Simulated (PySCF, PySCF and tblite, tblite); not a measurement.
# C7H11N: a path driven as pyramidal inversion, and NMR exchange, part 2 of 2

PySCF and tblite. Atoms count from 0. The steps go on from the part before.

### Step 8. Shieldings, end: BP86/pcSseg-1 in methanol

Job settings and geometry (Å):

```
{"job": {"kind": "nmr", "xc": "BP86", "basis": "pcSseg-1", "solvent": "methanol", "pop": false}, "charge": 0, "multiplicity": 1}
C     -2.564664    -0.751078    -1.431211
C     -1.773333    -0.611410    -0.383930
C     -0.642429     0.359141    -0.308630
C     -0.694252     1.386142     0.845884
C      0.687731     0.877618     1.273202
N      0.569259    -0.189000     0.295218
C      1.591817    -0.804358    -0.372926
C      2.858093    -0.852745     0.029419
H     -3.377469    -1.456781    -1.443563
H     -2.434104    -0.159051    -2.322866
H     -1.910442    -1.214513     0.503292
H     -0.472726     0.823360    -1.289849
H     -0.742560     2.426808     0.538683
H     -1.481971     1.180582     1.566014
H      1.508141     1.574524     1.066665
H      0.775929     0.516558     2.300830
H      1.264865    -1.315302    -1.270417
H      3.592655    -1.409981    -0.520501
H      3.189579    -0.359382     0.925997
```

The program printed:

```text
coarse grid: 15488 points
cycle   1  E = -327.8318123145  dE =  8.730e-01  |g| = 6.085e-01  |ddm| = 3.966e+00
cycle   2  E = -327.7375468345  dE =  9.427e-02  |g| = 8.388e-01  |ddm| = 1.298e+00
cycle   3  E = -327.9270498266  dE = -1.895e-01  |g| = 1.747e-01  |ddm| = 8.418e-01
cycle   4  E = -327.9345905663  dE = -7.541e-03  |g| = 4.689e-02  |ddm| = 1.918e-01
cycle   5  E = -327.9350528813  dE = -4.623e-04  |g| = 1.798e-02  |ddm| = 5.417e-02
cycle   6  E = -327.9351155922  dE = -6.271e-05  |g| = 6.067e-03  |ddm| = 1.582e-02
cycle   7  E = -327.9351230476  dE = -7.455e-06  |g| = 1.757e-03  |ddm| = 5.096e-03
final grid: 148544 points
cycle   8  E = -328.0018437953  dE = -6.796e-05  |g| = 7.504e-03  |ddm| = 4.682e-02
cycle   9  E = -328.0018181620  dE =  2.563e-05  |g| = 1.248e-02  |ddm| = 1.572e-02
cycle  10  E = -328.0018568071  dE = -3.865e-05  |g| = 2.294e-03  |ddm| = 1.003e-02
cycle  11  E = -328.0018582756  dE = -1.468e-06  |g| = 2.890e-04  |ddm| = 1.977e-03
cycle  12  E = -328.0018582816  dE = -6.024e-09  |g| = 1.865e-04  |ddm| = 3.842e-04
cycle  13  E = -328.0018582894  dE = -7.757e-09  |g| = 5.276e-05  |ddm| = 1.796e-04
cycle  14  E = -328.0018582899  dE = -5.409e-10  |g| = 1.963e-05  |ddm| = 5.764e-05
converged SCF energy = -328.0018582899

GIAO shielding tensors (ppm)
atom      isotropic    diamagn.    paramagn.     s11        s22        s33       span
  0 C       62.306     253.885    -191.579    -42.238     70.138    159.019    201.257
  1 C       30.714     253.970    -223.256    -81.867     41.334    132.676    214.543
  2 C      110.759     247.298    -136.539     90.541    105.956    135.780     45.238
  3 C      157.319     255.008     -97.689    142.529    150.683    178.746     36.217
  4 C      131.992     249.218    -117.225    112.478    118.961    164.537     52.059
  5 N      152.791     327.499    -174.708    125.074    155.033    178.265     53.191
  6 C       36.680     253.373    -216.693    -69.811     51.415    128.437    198.248
  7 C      105.454     255.048    -149.593     26.240    118.679    171.444    145.203
  8 H       26.302      28.377      -2.075     23.561     25.514     29.832      6.271
  9 H       26.214      31.709      -5.495     22.921     25.575     30.147      7.226
 10 H       25.273      32.493      -7.220     22.102     25.098     28.620      6.519
 11 H       27.356      33.905      -6.549     25.444     26.139     30.485      5.042
 12 H       29.277      31.012      -1.735     26.267     27.188     34.375      8.108
 13 H       29.578      31.904      -2.326     27.102     27.785     33.848      6.746
 14 H       28.168      31.533      -3.365     25.345     27.124     32.035      6.690
 15 H       27.775      30.726      -2.951     24.424     25.544     33.359      8.935
 16 H       25.391      32.569      -7.177     22.831     24.475     28.868      6.037
 17 H       27.928      29.342      -1.415     25.888     26.306     31.588      5.700
 18 H       28.170      32.217      -4.047     25.518     26.067     32.924      7.406
```

Wall time 23 s (1 thread of Arm Neoverse V1, shared host); peak memory 0.79 GiB.

Key values: HOMO -4.75 eV, LUMO -0.98 eV; dipole 2.38 D.

### Step 9. The path in numbers

Job settings and geometry (Å):

```
{"job": {"smiles": "C=CC1CCN1C=C", "charge": 0, "mult": 1, "motion": "inversion", "what": "nitrogen in a small ring", "atoms": [5], "drives": [{"terms": [["t", [2, 4, 6, 5], 0.3333333333333333], ["t", [4, 6, 2, 5], 0.3333333333333333], ["t", [6, 2, 4, 5], 0.3333333333333333]], "neg": true, "n": 8}], "study": "path", "level": {"kind": "nmr", "xc": "BP86", "basis": "pcSseg-1", "solvent": "methanol"}, "fields": [250, 270, 900], "first": 3, "seed": 673, "kind": "path"}, "charge": 0, "multiplicity": 1}
C     -2.373974    -0.900295    -1.341403
C     -1.478972    -0.606241    -0.416612
C     -0.639793     0.629014    -0.418332
C     -0.719421     1.459028     0.883187
C      0.716763     1.012432     1.181426
N      0.777479     0.408516    -0.137701
C      1.512817    -0.686208    -0.500059
C      2.589341    -1.136634     0.137496
H     -2.960372    -1.802394    -1.302889
H     -2.560881    -0.244213    -2.176101
H     -1.297365    -1.278376     0.412303
H     -0.798955     1.196585    -1.342473
H     -0.828984     2.526442     0.714728
H     -1.471782     1.121411     1.591327
H      1.450909     1.809236     1.324114
H      0.806573     0.293105     2.003335
H      1.163851    -1.149102    -1.414953
H      3.153900    -1.964943    -0.246518
H      2.949061    -0.678112     1.041662
```

The program printed:

```text
stationary points (kcal/mol above the start)
  n  kind          group   xTB      DFT    lowest mode
  0  minimum      C1       0.00     0.00      56.8
  1  saddle       C1       0.79     0.27    -110.3
  2  minimum      C1       0.21    -0.51      54.1

GFN2-xTB energies: T/K, barrier G, reaction G (kcal/mol), k forward, k back (1/s)
 150.00     0.48     0.11   6.22e+11   8.93e+11
 200.00     0.54     0.09   1.07e+12   1.36e+12
 250.00     0.61     0.08   1.53e+12   1.79e+12
 298.15     0.69     0.06   1.95e+12   2.17e+12
 350.00     0.78     0.05   2.37e+12   2.53e+12
 400.00     0.88     0.03   2.74e+12   2.84e+12
 500.00     1.11    -0.00    3.4e+12   3.39e+12

BP86/pcSseg-1 + D3(BJ), IEF-PCM methanol energies: T/K, barrier G, reaction G (kcal/mol), k forward, k back (1/s)
 150.00    -0.04    -0.61   3.61e+12   4.63e+11
 200.00     0.02    -0.63   4.01e+12   8.31e+11
 250.00     0.09    -0.64   4.38e+12   1.21e+12
 298.15     0.16    -0.66   4.71e+12   1.56e+12
 350.00     0.26    -0.67   5.02e+12   1.91e+12
 400.00     0.36    -0.69   5.29e+12   2.22e+12
 500.00     0.59    -0.72   5.76e+12   2.78e+12
```

Barriers by level (kcal/mol; entropies in cal/(mol K)). Zero-point and thermal terms come from xTB in every row. ΔG‡ leaves symmetry out; the rate counts one path; effective ΔG‡, where given, is the barrier that would give that rate by Eyring's equation alone:

```csv
level,ΔE‡,with zero-point,ΔH‡,ΔS‡,ΔG‡ (298 K),ΔE of reaction,k at 298 K (1/s),effective ΔG‡
GFN2-xTB,0.79,0.39,0.05,-2.1,0.69,0.21,2e+12,0.69
"BP86/pcSseg-1 + D3(BJ), IEF-PCM methanol",0.27,-0.13,-0.47,-2.1,0.16,-0.50,–,–
```

Where the barrier is not positive, the rates in the log have no meaning.

### Step 10. Shieldings, start: BP86/pcSseg-1 in methanol

Job settings and geometry (Å):

```
{"job": {"kind": "nmr", "xc": "BP86", "basis": "pcSseg-1", "solvent": "methanol", "grid": 0, "pop": false}, "charge": 0, "multiplicity": 1}
C     -2.373974    -0.900295    -1.341403
C     -1.478972    -0.606241    -0.416612
C     -0.639793     0.629014    -0.418332
C     -0.719421     1.459028     0.883187
C      0.716763     1.012432     1.181426
N      0.777479     0.408516    -0.137701
C      1.512817    -0.686208    -0.500059
C      2.589341    -1.136634     0.137496
H     -2.960372    -1.802394    -1.302889
H     -2.560881    -0.244213    -2.176101
H     -1.297365    -1.278376     0.412303
H     -0.798955     1.196585    -1.342473
H     -0.828984     2.526442     0.714728
H     -1.471782     1.121411     1.591327
H      1.450909     1.809236     1.324114
H      0.806573     0.293105     2.003335
H      1.163851    -1.149102    -1.414953
H      3.153900    -1.964943    -0.246518
H      2.949061    -0.678112     1.041662
```

The program printed:

```text
final grid: 15488 points
cycle   1  E = -327.8307273929  dE =  8.773e-01  |g| = 6.091e-01  |ddm| = 3.962e+00
cycle   2  E = -327.7361083041  dE =  9.462e-02  |g| = 8.402e-01  |ddm| = 1.299e+00
cycle   3  E = -327.9248670992  dE = -1.888e-01  |g| = 1.855e-01  |ddm| = 8.438e-01
cycle   4  E = -327.9333739407  dE = -8.507e-03  |g| = 4.773e-02  |ddm| = 2.048e-01
cycle   5  E = -327.9338545329  dE = -4.806e-04  |g| = 1.737e-02  |ddm| = 5.527e-02
cycle   6  E = -327.9339101716  dE = -5.564e-05  |g| = 6.706e-03  |ddm| = 1.644e-02
cycle   7  E = -327.9339206704  dE = -1.050e-05  |g| = 1.698e-03  |ddm| = 5.576e-03
cycle   8  E = -327.9339213445  dE = -6.741e-07  |g| = 5.466e-04  |ddm| = 1.649e-03
cycle   9  E = -327.9339214117  dE = -6.714e-08  |g| = 1.306e-04  |ddm| = 5.325e-04
cycle  10  E = -327.9339214154  dE = -3.741e-09  |g| = 4.204e-05  |ddm| = 1.272e-04
cycle  11  E = -327.9339214158  dE = -4.195e-10  |g| = 4.869e-06  |ddm| = 3.728e-05
converged SCF energy = -327.9339214158

GIAO shielding tensors (ppm)
atom      isotropic    diamagn.    paramagn.     s11        s22        s33       span
  0 C       62.341     253.911    -191.571    -42.743     71.117    158.648    201.391
  1 C       32.837     256.521    -223.684    -82.786     35.410    145.888    228.674
  2 C      110.650     248.039    -137.389     97.185     99.969    134.795     37.610
  3 C      157.862     255.542     -97.680    141.343    154.771    177.472     36.129
  4 C      131.103     250.016    -118.913    112.853    114.617    165.839     52.986
  5 N      154.653     328.714    -174.060    120.712    159.393    183.856     63.144
  6 C       37.760     253.964    -216.204    -67.697     49.899    131.078    198.775
  7 C      106.627     255.488    -148.861     27.513    120.307    172.062    144.549
  8 H       26.261      29.120      -2.859     23.338     25.491     29.954      6.616
  9 H       26.156      31.294      -5.138     22.831     25.724     29.914      7.083
 10 H       25.260      33.533      -8.273     21.637     25.004     29.139      7.502
 11 H       27.025      32.950      -5.924     24.354     25.827     30.896      6.542
 12 H       28.891      30.912      -2.021     26.334     26.461     33.877      7.543
 13 H       29.824      31.560      -1.736     26.953     28.151     34.366      7.412
 14 H       27.706      30.115      -2.409     24.409     25.505     33.203      8.794
 15 H       27.908      32.199      -4.292     25.108     26.899     31.716      6.608
 16 H       25.228      32.506      -7.278     22.830     24.102     28.751      5.921
 17 H       27.924      29.597      -1.673     25.775     26.315     31.681      5.905
 18 H       28.165      32.317      -4.152     25.484     26.076     32.934      7.449
```

Wall time 12 s (1 thread of Arm Neoverse V1, shared host); peak memory 0.77 GiB.

In short: HOMO -4.68 eV, LUMO -0.95 eV; dipole 2.45 D.

The input is unsound on purpose (integration grid far too coarse), so these values are not to be used.

### Step 11. Single-point energy, saddle of leg 1: BP86/pcSseg-1 in methanol

Job settings and geometry (Å):

```
{"job": {"kind": "sp", "xc": "BP86", "basis": "pcSseg-1", "solvent": "methanol", "grid": 0, "pop": false}, "charge": 0, "multiplicity": 1}
C     -2.506819    -0.812173    -1.384037
C     -1.650675    -0.611361    -0.399734
C     -0.643492     0.493219    -0.371446
C     -0.715891     1.428432     0.859986
C      0.693654     0.950026     1.237744
N      0.672154     0.092270     0.079512
C      1.589827    -0.761417    -0.440976
C      2.787185    -1.019270     0.080835
H     -3.221001    -1.617542    -1.365977
H     -2.531724    -0.172053    -2.251170
H     -1.631334    -1.264585     0.462523
H     -0.635421     1.019917    -1.335918
H     -0.793675     2.484603     0.619092
H     -1.491877     1.158595     1.571505
H      1.473073     1.719531     1.204456
H      0.769829     0.412358     2.189187
H      1.253828    -1.241321    -1.351905
H      3.458039    -1.711463    -0.390370
H      3.124320    -0.547765     0.986693
```

The program printed:

```text
final grid: 15488 points
cycle   1  E = -327.8271088463  dE =  8.987e-01  |g| = 6.187e-01  |ddm| = 3.969e+00
cycle   2  E = -327.7189942727  dE =  1.081e-01  |g| = 8.711e-01  |ddm| = 1.350e+00
cycle   3  E = -327.9232077254  dE = -2.042e-01  |g| = 2.012e-01  |ddm| = 9.071e-01
cycle   4  E = -327.9333137256  dE = -1.011e-02  |g| = 4.434e-02  |ddm| = 2.169e-01
cycle   5  E = -327.9336870701  dE = -3.733e-04  |g| = 2.068e-02  |ddm| = 5.455e-02
cycle   6  E = -327.9337729109  dE = -8.584e-05  |g| = 5.896e-03  |ddm| = 1.741e-02
cycle   7  E = -327.9337804772  dE = -7.566e-06  |g| = 2.116e-03  |ddm| = 5.111e-03
cycle   8  E = -327.9337815924  dE = -1.115e-06  |g| = 3.999e-04  |ddm| = 1.878e-03
cycle   9  E = -327.9337816247  dE = -3.238e-08  |g| = 1.535e-04  |ddm| = 3.940e-04
cycle  10  E = -327.9337816302  dE = -5.443e-09  |g| = 3.036e-05  |ddm| = 1.301e-04
cycle  11  E = -327.9337816304  dE = -2.150e-10  |g| = 5.060e-06  |ddm| = 3.070e-05
converged SCF energy = -327.9337816304
```

Wall time 5.6 s (1 thread of Arm Neoverse V1, shared host); peak memory 0.65 GiB.

Key values: HOMO -4.48 eV, LUMO -0.95 eV; dipole 2.74 D.

The input is unsound on purpose (integration grid far too coarse), so these values are not to be used.

### Step 12. Shieldings, end: BP86/pcSseg-1 in methanol

Job settings and geometry (Å):

```
{"job": {"kind": "nmr", "xc": "BP86", "basis": "pcSseg-1", "solvent": "methanol", "grid": 0, "pop": false}, "charge": 0, "multiplicity": 1}
C     -2.564664    -0.751078    -1.431211
C     -1.773333    -0.611410    -0.383930
C     -0.642429     0.359141    -0.308630
C     -0.694252     1.386142     0.845884
C      0.687731     0.877618     1.273202
N      0.569259    -0.189000     0.295218
C      1.591817    -0.804358    -0.372926
C      2.858093    -0.852745     0.029419
H     -3.377469    -1.456781    -1.443563
H     -2.434104    -0.159051    -2.322866
H     -1.910442    -1.214513     0.503292
H     -0.472726     0.823360    -1.289849
H     -0.742560     2.426808     0.538683
H     -1.481971     1.180582     1.566014
H      1.508141     1.574524     1.066665
H      0.775929     0.516558     2.300830
H      1.264865    -1.315302    -1.270417
H      3.592655    -1.409981    -0.520501
H      3.189579    -0.359382     0.925997
```

The program printed:

```text
final grid: 15488 points
cycle   1  E = -327.8318123145  dE =  8.730e-01  |g| = 6.085e-01  |ddm| = 3.966e+00
cycle   2  E = -327.7375468345  dE =  9.427e-02  |g| = 8.388e-01  |ddm| = 1.298e+00
cycle   3  E = -327.9270498266  dE = -1.895e-01  |g| = 1.747e-01  |ddm| = 8.418e-01
cycle   4  E = -327.9345905663  dE = -7.541e-03  |g| = 4.689e-02  |ddm| = 1.918e-01
cycle   5  E = -327.9350528813  dE = -4.623e-04  |g| = 1.798e-02  |ddm| = 5.417e-02
cycle   6  E = -327.9351155922  dE = -6.271e-05  |g| = 6.067e-03  |ddm| = 1.582e-02
cycle   7  E = -327.9351230476  dE = -7.455e-06  |g| = 1.757e-03  |ddm| = 5.096e-03
cycle   8  E = -327.9351237997  dE = -7.521e-07  |g| = 4.486e-04  |ddm| = 1.684e-03
cycle   9  E = -327.9351238439  dE = -4.416e-08  |g| = 1.361e-04  |ddm| = 4.186e-04
cycle  10  E = -327.9351238482  dE = -4.269e-09  |g| = 3.318e-05  |ddm| = 1.216e-04
cycle  11  E = -327.9351238484  dE = -2.630e-10  |g| = 4.280e-06  |ddm| = 3.139e-05
converged SCF energy = -327.9351238484

GIAO shielding tensors (ppm)
atom      isotropic    diamagn.    paramagn.     s11        s22        s33       span
  0 C       62.845     254.019    -191.174    -41.426     70.726    159.236    200.662
  1 C       31.137     254.024    -222.887    -81.200     41.893    132.718    213.918
  2 C      110.960     247.462    -136.502     90.988    106.023    135.868     44.880
  3 C      157.316     254.876     -97.561    142.501    150.790    178.656     36.154
  4 C      132.118     249.352    -117.234    112.694    119.079    164.580     51.885
  5 N      152.706     327.576    -174.870    125.160    154.835    178.122     52.963
  6 C       37.098     253.482    -216.384    -69.116     51.809    128.600    197.716
  7 C      106.076     255.092    -149.015     27.278    119.212    171.739    144.461
  8 H       26.276      28.325      -2.049     23.542     25.471     29.815      6.273
  9 H       26.181      31.664      -5.484     22.900     25.544     30.098      7.197
 10 H       25.244      32.453      -7.209     22.078     25.079     28.574      6.495
 11 H       27.338      33.892      -6.554     25.426     26.131     30.458      5.032
 12 H       29.247      30.943      -1.696     26.245     27.166     34.328      8.083
 13 H       29.560      31.852      -2.292     27.093     27.773     33.815      6.723
 14 H       28.155      31.529      -3.374     25.343     27.113     32.009      6.666
 15 H       27.746      30.703      -2.957     24.403     25.514     33.322      8.918
 16 H       25.354      32.513      -7.159     22.790     24.458     28.813      6.023
 17 H       27.900      29.281      -1.381     25.849     26.271     31.580      5.731
 18 H       28.143      32.173      -4.030     25.500     26.043     32.887      7.386
```

Wall time 11 s (1 thread of Arm Neoverse V1, shared host); peak memory 0.77 GiB.

This run: HOMO -4.73 eV, LUMO -0.97 eV; dipole 2.38 D.

The input is unsound on purpose (integration grid far too coarse), so these values are not to be used.

### Step 13. Second level: BP86/pcSseg-1 + D3(BJ), IEF-PCM methanol

Job settings and geometry (Å):

```
{"job": {"smiles": "C=CC1CCN1C=C", "charge": 0, "mult": 1, "motion": "inversion", "what": "nitrogen in a small ring", "atoms": [5], "drives": [{"terms": [["t", [2, 4, 6, 5], 0.3333333333333333], ["t", [4, 6, 2, 5], 0.3333333333333333], ["t", [6, 2, 4, 5], 0.3333333333333333]], "neg": true, "n": 8}], "study": "path", "level": {"kind": "nmr", "xc": "BP86", "basis": "pcSseg-1", "solvent": "methanol", "bad": "integration grid far too coarse", "grid": 0}, "fields": [250, 270, 900], "first": 3, "seed": 673, "kind": "pathvar"}, "charge": 0, "multiplicity": 1}
C     -2.373974    -0.900295    -1.341403
C     -1.478972    -0.606241    -0.416612
C     -0.639793     0.629014    -0.418332
C     -0.719421     1.459028     0.883187
C      0.716763     1.012432     1.181426
N      0.777479     0.408516    -0.137701
C      1.512817    -0.686208    -0.500059
C      2.589341    -1.136634     0.137496
H     -2.960372    -1.802394    -1.302889
H     -2.560881    -0.244213    -2.176101
H     -1.297365    -1.278376     0.412303
H     -0.798955     1.196585    -1.342473
H     -0.828984     2.526442     0.714728
H     -1.471782     1.121411     1.591327
H      1.450909     1.809236     1.324114
H      0.806573     0.293105     2.003335
H      1.163851    -1.149102    -1.414953
H      3.153900    -1.964943    -0.246518
H      2.949061    -0.678112     1.041662
```

The program printed:

```text
stationary points (kcal/mol above the start)
  n  kind          group   xTB      DFT    lowest mode
  0  minimum      C1       0.00     0.00      56.8
  1  saddle       C1       0.79     0.50    -110.3
  2  minimum      C1       0.21    -0.31      54.1

GFN2-xTB energies: T/K, barrier G, reaction G (kcal/mol), k forward, k back (1/s)
 150.00     0.48     0.11   6.22e+11   8.93e+11
 200.00     0.54     0.09   1.07e+12   1.36e+12
 250.00     0.61     0.08   1.53e+12   1.79e+12
 298.15     0.69     0.06   1.95e+12   2.17e+12
 350.00     0.78     0.05   2.37e+12   2.53e+12
 400.00     0.88     0.03   2.74e+12   2.84e+12
 500.00     1.11    -0.00    3.4e+12   3.39e+12

BP86/pcSseg-1 + D3(BJ), IEF-PCM methanol energies: T/K, barrier G, reaction G (kcal/mol), k forward, k back (1/s)
 150.00     0.19    -0.42   1.65e+12   4.03e+11
 200.00     0.25    -0.43   2.24e+12    7.5e+11
 250.00     0.32    -0.45   2.75e+12   1.11e+12
 298.15     0.40    -0.46   3.18e+12   1.45e+12
 350.00     0.49    -0.48    3.6e+12    1.8e+12
 400.00     0.59    -0.50   3.95e+12   2.11e+12
 500.00     0.82    -0.53   4.56e+12   2.67e+12
```

This level is unsound on purpose: integration grid far too coarse. Its values are not to be used.

Barriers by level (kcal/mol; entropies in cal/(mol K)). Zero-point and thermal terms come from xTB in every row. ΔG‡ leaves symmetry out; the rate counts one path; effective ΔG‡, where given, is the barrier that would give that rate by Eyring's equation alone:

```csv
level,ΔE‡,with zero-point,ΔH‡,ΔS‡,ΔG‡ (298 K),ΔE of reaction,k at 298 K (1/s),effective ΔG‡
GFN2-xTB,0.79,0.39,0.05,-2.1,0.69,0.21,2e+12,0.69
"BP86/pcSseg-1 + D3(BJ), IEF-PCM methanol",0.50,0.10,-0.24,-2.1,0.40,-0.31,3.2e+12,0.40
```

### Step 14. Summary of results

The summary covers parts 1 to 2.

| quantity | value |
| --- | --- |
| barrier (GFN2-xTB) | ΔE‡ 0.8 kcal/mol |
| xTB's saddle at BP86/pcSseg-1 + D3(BJ), IEF-PCM methanol | 0.3 kcal/mol from the start, -0.1 with zero-point energy |

In words: On the xTB geometries BP86/pcSseg-1 + D3(BJ), IEF-PCM methanol finds no proper saddle: the small barrier vanishes once zero-point energy is added. No rate or coalescence follows from it.
